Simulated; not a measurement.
# LaBi: the cost of one run

Computed with an electronic-structure code (DFT PBE+D3(BJ), scalar-relativistic, plane waves, PAW, unless a step's input says otherwise).

1 further run of the same task is left out (it didn't finish).

## Step 1: The starting structure

The structure is tetragonal, space group P4mm (No. 99). Conventional cell: a = 4.697 Å, b = 4.697 Å, c = 28.000 Å, α = 90.00°, β = 90.00°, γ = 90.00°. La (site symmetry 4mm) is surrounded by 4 Bi at 3.33 Å. Around Bi (site symmetry 4mm) lie 4 La at 3.33 Å.

Structure file:

```
La Bi
1.0
     4.69728    0.00000    0.00000
     0.00000    4.69728    0.00000
     0.00000    0.00000   28.00000
La Bi
1 1
Direct
  0.00000 0.00000 0.50357
  0.50000 0.50000 0.49643
```

## Step 2: Quick check of gap and forces

The sheet is isolated along c: the input cuts the Coulomb interaction between periodic copies.

input.yaml

```yaml
crystal:
  lattice:
    - [4.697275, 0.0, 0.0]
    - [0.0, 4.697275, 0.0]
    - [0.0, 0.0, 28.0]
  atoms:
    - { symbol: La, position: [0.0, 0.0, 0.5035714286] }
    - { symbol: Bi, position: [0.5, 0.5, 0.4964285714] }
  periodic: [true, true, false]
basis:
  ecutwfc: 420
kpoints:
  mp_grid: { grid: [4, 4, 1] }
hamiltonian:
  xc: pbe
  dispersion: d3bj
scf:
  occupations: { method: gaussian, width: 0.1 }
output:
  forces: true
  stress: true
  eigenvalues: true
```

Launch:

```bash
$ dft run input.yaml --threads 2 --pin off --max-ram 5632MiB --backend cpu --events-out ev --progress --plain --runs-dir out
```

**Question.** How long does this run take on 2 threads of Arm Neoverse V1, shared host, and how much memory does it need?

About 3.4 s, with a peak of 0.59 GiB.
